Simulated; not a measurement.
# CrGe3: a trial structure relaxed, part 3 of 3

The task: take a trial cell of CrGe3 to zero force and stress.

DFT PBE, scalar-relativistic, plane waves, PAW.

### 4 Final relaxation

The end of the coarse run is made exact in the group found at a tolerance of 0.06 Å and reduced to its primitive cell.

File input.yaml:

```yaml
crystal:
  lattice:
    - [4.1059311784, 0.0, 0.0]
    - [0.0, 4.1059311784, 0.0]
    - [0.0, 0.0, 4.1059311784]
  atoms:
    - { symbol: Cr, position: [0.0, 0.0, 0.0], spin: 3.77 }
    - { symbol: Ge, position: [0.0, 0.5, 0.5] }
    - { symbol: Ge, position: [0.5, 0.0, 0.5] }
    - { symbol: Ge, position: [0.5, 0.5, 0.0] }
basis:
  ecutwfc: 420
kpoints:
  mp_grid: { grid: [12, 12, 12] }
hamiltonian:
  xc: pbe
scf:
  occupations: { method: gaussian, width: 0.1 }
output:
  forces: true
  stress: true
  eigenvalues: true
  populations: true
magnetization:
  spin_polarized: true
relax:
  adjacent_minimum: "off"
  f_tol: 0.01
  max_steps: 80
  cell: { stress_tol: 0.05 }
```

Run with:

```bash
> dft run input.yaml --threads 1 --pin off --max-ram 2560MiB --backend cpu --events-out ev --progress --plain --runs-dir out
```

The log of the run:

```text
Warning: RAYON_NUM_THREADS=1 ignored (pool sized by the plan → 1); use --threads N
Engine: dft, x86_64-unknown-linux-gnu
Pseudopotentials: kind: paw
Pseudopotential: Cr, paw, valence charge 14, recommended cutoff 420 eV (normal), Cr.paw
Pseudopotential: Ge, paw, valence charge 14, recommended cutoff 420 eV (normal), Ge.paw
Functional definition: PBE
  parameter kappa = 0.804
  parameter beta = 0.06672455060314922
  exchange = pbe_x(kappa = kappa, mu = beta*pi^2/3)
  correlation = pbe_c(beta = beta)
Crystal: 4 atoms, lattice volume = 69.221 Å³
Basis set: ecut = 420 eV, 1357 PW (Γ), exchange–correlation on 60×60×60 points (8 copies of the dense FFT grid, shifted against one another)
Bands: 36, of which v1, the nominal top of the filled ones, is band 28 counted from 1 (27 counted from 0)
Symmetry: 48 space group operations
Space group: Pm-3m (ITA 221), of the structure as read, at distance tolerance 4.1e-5 Å
Magnetic group: BNS 221.92 (UNI 1594), of the structure as read, at distance tolerance 4.1e-5 Å
k-points: 84 of 1728
Non-local potential: Cr, projectors of the file, l = 0: 3, l = 1: 2, l = 2: 3, l = 3: 1
Non-local potential: Ge, projectors of the file, l = 0: 2, l = 1: 2, l = 2: 3, l = 3: 1
PAW form: soft (Blöchl's): semilocal exchange-correlation on the pseudo side does not see the compensation charge
PAW one-centre angular grid: Cr, 590 points (default); XC on 64 Gauss nodes
PAW one-centre angular grid: Ge, 590 points (default); XC on 64 Gauss nodes
Initial density: superposition of atomic densities (chi_scale 0.1, normalization cell)
Starting moments: Σ|m| = 3.77 μB on 1 of 4 sites
Initial wavefunctions: pseudopotential atomic-orbital guess
Functional: x = pbe(κ = 0.804, μ = 0.2195149727645171), c = pbe(β = 0.06672455060314922)
SCF iter   1: F=—  HF=-16261.747806 eV  |F-HF|=—  |Δ(HF+E_count)|=         —  Δρ=3.78e-2 (↑3.78e-2 ↓2.54e-2)  dr2=3.41e0  dr2_m=3.87e-2  M=3.491 μB ∫|m|=3.614 μB  β_m=0.30  ethr=3.10e-3  ⟨swp⟩=5.1  Hψ=20256  notcnv=0
Mixer restart at iter 1: flushing history
preconditioner: auto → Kerker (q_TF=auto, 2.634 Å⁻¹)  [metal: Δε(μ)=0.004 eV  Ē_g=20.080 eV  σ=0.100 eV  W_gap=0.03  n_scr=18 (ndim 8)  ℏωp=30.9 eV  f_vac=0.000  D(μ)=2.44/eV (n_scr^D=18)]
spin=Collinear: Kerker preconditioning applied to the charge; magnetization (m = ρ↑ − ρ↓) channel mixes plain (no charge-response kernel on spin).
SCF iter   2: F=—  HF=-16261.498410 eV  |F-HF|=—  |Δ(HF+E_count)|=   2.49e-1  Δρ=1.76e-2 (↑1.26e-2 ↓1.76e-2)  dr2=9.12e-1  dr2_m=1.04e-2  M=3.547 μB ∫|m|=3.704 μB  β_m=0.41  ethr=3.10e-3  ⟨swp⟩=2.0  Hψ=8768  notcnv=0  defer=299
SCF iter   3: F=—  HF=-16261.348192 eV  |F-HF|=—  |Δ(HF+E_count)|=   1.50e-1  Δρ=9.23e-3 (↑9.23e-3 ↓9.09e-3)  dr2=1.01e-1  dr2_m=2.87e-2  M=3.578 μB ∫|m|=3.801 μB  β_m=0.70  ethr=1.63e-3  ⟨swp⟩=2.0  Hψ=7614  notcnv=0  defer=303
SCF iter   4: F=—  HF=-16261.350691 eV  |F-HF|=—  |Δ(HF+E_count)|=         —  Δρ=8.38e-3 (↑8.38e-3 ↓1.78e-3)  dr2=4.08e-2  dr2_m=1.42e-2  M=3.647 μB ∫|m|=3.965 μB  β_m=0.70  ethr=1.80e-4  ⟨swp⟩=2.0  Hψ=12281  notcnv=0  defer=324
Mixer restart at iter 4: flushing history
SCF iter   5: F=—  HF=-16261.358192 eV  |F-HF|=—  |Δ(HF+E_count)|=   7.50e-3  Δρ=1.53e-3 (↑1.53e-3 ↓7.18e-4)  dr2=1.78e-3  dr2_m=2.27e-4  M=3.625 μB ∫|m|=3.942 μB  β_m=0.67  ethr=7.29e-5  ⟨swp⟩=2.0  Hψ=11612  notcnv=0  defer=324
SCF iter   6: F=—  HF=-16261.356133 eV  |F-HF|=—  |Δ(HF+E_count)|=   2.06e-3  Δρ=1.56e-3 (↑1.56e-3 ↓3.45e-4)  dr2=3.28e-3  dr2_m=3.48e-4  M=3.636 μB ∫|m|=3.960 μB  β_m=0.69  ethr=3.18e-6  ⟨swp⟩=2.0  Hψ=11613  notcnv=0  defer=330
SCF iter   7: F=—  HF=-16261.355579 eV  |F-HF|=—  |Δ(HF+E_count)|=   5.53e-4  Δρ=5.26e-4 (↑5.26e-4 ↓1.61e-4)  dr2=1.94e-4  dr2_m=3.34e-5  M=3.631 μB ∫|m|=3.953 μB  β_m=0.85  ethr=3.18e-6  ⟨swp⟩=2.0  Hψ=8941  notcnv=0  defer=329
SCF iter   8: F=—  HF=-16261.355687 eV  |F-HF|=—  |Δ(HF+E_count)|=   1.08e-4  Δρ=1.93e-4 (↑1.93e-4 ↓6.82e-5)  dr2=3.81e-5  dr2_m=3.76e-6  M=3.632 μB ∫|m|=3.954 μB  β_m=0.92  ethr=3.47e-7  ⟨swp⟩=2.0  Hψ=10523  notcnv=0  defer=328
SCF iter   9: F=—  HF=-16261.355695 eV  |F-HF|=—  |Δ(HF+E_count)|=   7.93e-6  Δρ=1.74e-5 (↑1.74e-5 ↓1.73e-5)  dr2=1.41e-6  dr2_m=6.58e-9  M=3.632 μB ∫|m|=3.955 μB  β_m=0.96  ethr=6.80e-8  ⟨swp⟩=2.0  Hψ=10172  notcnv=0  defer=329
SCF iter  10: F=—  HF=-16261.355695 eV  |F-HF|=—  |Δ(HF+E_count)|=   6.55e-8  Δρ=7.26e-6 (↑7.16e-6 ↓7.26e-6)  dr2=1.15e-7  dr2_m=1.95e-10  M=3.632 μB ∫|m|=3.955 μB  β_m=0.75  ethr=2.52e-9  ⟨swp⟩=2.0  Hψ=10097  notcnv=0  defer=329
SCF iter  11: F=-16261.355695 eV  HF=-16261.355695 eV  |F-HF|=3.37e-8  |Δ(HF+E_count)|=   1.56e-7  Δρ=5.72e-6 (↑5.72e-6 ↓2.35e-6)  dr2=4.82e-8  dr2_m=2.99e-9  M=3.632 μB ∫|m|=3.955 μB  ethr=1.79e-10  ⟨swp⟩=6.3  Hψ=21896  notcnv=0
SCF 1 converged in 11 iterations: F = -16261.355695 eV  dr2 = 4.82e-8
relax step   1: F+E_penalty+E_count = -16261.35569494 eV  Δ(F+E_penalty+E_count) = +0.000e0 eV  max|allowed force component| = 2.491e-29 eV/Å  Δτ_max = 0.0000 Å  P = +0.827 GPa  Ω = 69.221 Å³  (11 SCF iters, dr2 threshold 1.00e-7 eV, accepted)
[... 17 lines left out ...]
relax step   2: F+E_penalty+E_count = -16261.35691513 eV  Δ(F+E_penalty+E_count) = -1.220e-3 eV  max|allowed force component| = 4.891e-29 eV/Å  Δτ_max = 0.0000 Å  P = -0.389 GPa  Ω = 70.388 Å³  energy of the carried Pulay correction = -2.997e-4 eV  (9 SCF iters, dr2 threshold 4.00e-7 eV, accepted)
[... 13 lines left out ...]
relax step   3: F+E_penalty+E_count = -16261.35748276 eV  Δ(F+E_penalty+E_count) = -5.676e-4 eV  max|allowed force component| = 8.710e-30 eV/Å  Δτ_max = 0.0000 Å  P = -0.009 GPa  Ω = 70.010 Å³  energy of the carried Pulay correction = -2.033e-4 eV  (8 SCF iters, dr2 threshold 3.78e-7 eV, accepted)
[... 15 lines left out ...]
relax step   4: F+E_penalty+E_count = -16261.35769663 eV  Δ(F+E_penalty+E_count) = -2.139e-4 eV  max|allowed force component| = 5.785e-30 eV/Å  Δτ_max = 0.0000 Å  P = -0.007 GPa  Ω = 70.010 Å³  stress off target by 7.30e-3 GPa  SCF on the basis re-selected at this cell (its energy is not comparable with the rows above)  (10 SCF iters)
basis re-selected at this cell: Δ(F+E_penalty+E_count) = -2.139e-4 eV, ΔP = +0.001 GPa vs the last step (what re-selecting the basis moved, of the pressure what is left beyond the Pulay correction that the steps carried, after the strain that the cell walked since its last selection, with what the two solves' SCF thresholds leave and, on support functions, any second-order correction that the steps lacked; it is no measure of the basis error at this ecutwfc). This SCF's stress stands 7.30e-3 GPa from its target on what of the cell is left free (relax.cell.stress_tol is 5.00e-2 GPa) and its largest allowed force component is 5.78e-30 eV/Å (relax.f_tol is 1.00e-2 eV/Å): within both
SCF converged after 10 iterations
Magnetization: 3.6508 μB (29.8254 up, 26.1746 down)
Absolute magnetization: 3.9830 μB (∫|ρ↑−ρ↓|, with the PAW one-centre terms)
Spin contamination: 0.2338 ħ² per cell (⟨S²⟩ above its minimum at these occupations)
Per-site moments (μB) at R_I (Å): [(3.512545519110929, 1.202161678662816), (-0.028183904322592372, 1.202161678662816), (-0.028183904322592244, 1.202161678662816), (-0.028183904322592258, 1.202161678662816)]
Free energy (F): -16261.357697 eV
Harris-Foulkes:  -16261.357697 eV  (|F-HF|=3.64e-12)
Internal energy: -16261.347570 eV  (E = F + TS)
E sigma→0 (E₀):  -16261.352633 eV
Entropy (-TS):   -0.010127 eV (-2.532 meV/atom)
Fermi energy:    12.382457 eV
--- Per-component energies (eV) ---
  E_band       = -523.764530
  E_kinetic    = 674.740342
  E_local      = -7755.041311  (includes V_loc(G=0)·N_el)
  E_nonlocal   = 1332.952653
  E_hartree    = 3381.926003
  E_xc         = -365.374770
  E_vxc        = -370.256159  (∫ρ·V_xc dr)
  E_paw        = -7251.266282  (= ΣΔE_a)
  E_vpaw       = -1170.013211  (= ΣTr[D̂ρ^β])
  E_aug_tail   = 0.001120  (compensation charges beyond the density's cutoff)
  E_ewald      = -6279.285325
  E_smearing   = -0.010127  (= −TS)
  E_closure    = 0.000000  (closes the sum)
  Σ components = -16261.357697   (vs F -16261.357697, Δ=0.00e0)
--- Forces (eV/Å), atoms counted from 1 ---
  atom   1  Cr    -0.00000000    -0.00000000     0.00000000
  atom   2  Ge     0.00000000    -0.00000000    -0.00000000
  atom   3  Ge     0.00000000     0.00000000    -0.00000000
  atom   4  Ge     0.00000000     0.00000000    -0.00000000
  max |Σ_I F_I| component: 1.05e-29 eV/Å
--- Stress (GPa, compression-positive) ---
       -0.007302      -0.000000       0.000000
       -0.000000      -0.007302      -0.000000
        0.000000      -0.000000      -0.007302
  P = ⅓ Tr σ = -0.0073 GPa (-0.073 kbar)
--- Band table (eV; the first three rows and the last of 168) ---
  k-point 0 ↑: bands = ["-60.2602", "-31.6511", "-31.6511", "-31.6511", "-12.4348", "-12.4276", "-12.4276", "-12.4276", "-12.3324", "-12.3324", "-12.3128", "-12.3128", "-12.2943", "-12.2943", "-12.2943", "-12.2489", "-12.2489", "-12.2489", "-12.2253", "-0.5588", "6.5765", "6.5765", "8.6153", "8.6153", "8.6153", "10.9858", "10.9858", "10.9858", "11.6952", "11.6952", "12.9181", "15.2930", "15.2930", "15.2930", "17.6855", "17.6855"]
[... 3 lines left out ...]
--- Relaxed structure (3 steps of the walk, 3 accepted, 1 SCFs on fresh bases) ---
  F+E_penalty+E_count = -16261.35769663 eV   max|allowed force component| = 5.785e-30 eV/Å   (the final SCF, on the basis selected at the relaxed cell)
  cell:  # Å, volume = 70.0103 Å³
    - [4.121486909406451, -4.814824860968089e-34, -3.209883240645393e-35]
    - [-5.777789833161707e-34, 4.121486909406451, 3.209883240645393e-35]
    - [2.2469182684517753e-34, 3.209883240645393e-35, 4.121486909406451]
  atoms:
    - { symbol: Cr, position: [-5.115079825304718e-37, 1.9086118750974674e-37, 4.580668500621424e-38] }
    - { symbol: Ge, position: [2.213989774609796e-37, 0.5, 0.5] }
    - { symbol: Ge, position: [0.5, -4.1989461258435365e-37, 0.5] }
    - { symbol: Ge, position: [0.5, 0.5, -1.526889500444146e-38] }
--- Löwdin populations: 4 sites ---
  site symbol       q [e]    m [muB]
     0     Cr     13.4498     3.7799
     1     Ge     14.1297    -0.0522
     2     Ge     14.1297    -0.0522
     3     Ge     14.1297    -0.0522
  spilling = 0.002875 (of n_electrons = 56.000000)
```

Run time: 3.9 min. Hardware: 1 thread of Intel Xeon at 2.50GHz (Skylake/Cascade Lake), shared host; peak memory 0.62 GiB.

Step by step:

```csv
step,E - E(step 1) (eV/cell),largest force component (eV/Å),pressure (GPa),volume (Å³)
1,0.0000,0.0000,0.83,69.22
2,-0.0012,0.0000,-0.39,70.39
3,-0.0018,0.0000,-0.01,70.01
4,-0.0020,0.0000,-0.01,70.01
```

Step 1 is the start. Step 4 repeats the geometry before it on a plane-wave basis chosen anew for that cell, so its energy need not be comparable with the rows above.

|  | before | after | change |
| --- | --- | --- | --- |
| a (Å) | 4.106 | 4.121 | +0.4 % |
| b (Å) | 4.106 | 4.121 | +0.4 % |
| c (Å) | 4.106 | 4.121 | +0.4 % |
| volume (Å³/atom) | 17.31 | 17.50 | +1.1 % |
| shortest distance (Å) | 2.903 | 2.914 | +0.4 % |
| space group (0.01 Å) | Pm-3m | Pm-3m | same |

The run keeps the 48 symmetry operations of the start, so it could not have lowered the symmetry.

By site:

```
atom  moment in the atom's sphere (μB)  Löwdin electrons
 Cr1                              3.51             13.45
 Ge2                             -0.03             14.13
 Ge3                             -0.03             14.13
 Ge4                             -0.03             14.13
```

The Löwdin counts miss 0.16 of the 56 electrons, which the atomic orbitals do not span, so they are no charges.

### 5 What came out

This closing draws on all 3 parts. Changes of volume or cell count from the first structure of part 1.

```
                              quantity                                                                      value
symmetry at the end (tolerance 0.05 Å)                                                space group Pm-3m (No. 221)
                     conventional cell  a = 4.121 Å, b = 4.121 Å, c = 4.121 Å, α = 90.00°, β = 90.00°, γ = 90.00°
                                volume                                                              17.50 Å³/atom
              energy over the elements                                                              +0.33 eV/atom
                       gap on the mesh                                                               none (metal)
                          total moment                                                               3.65 μB/cell
```

What this shows: The symmetry goes from space group P4/mmm (No. 123) to space group Pm-3m (No. 221), and the volume per atom grows by 6.6 % from the first guess. With a positive formation energy it can't be a ground state. No finished test with a distortion of lower symmetry is shown, so the end may be a saddle point. Other magnetic orders were not searched.
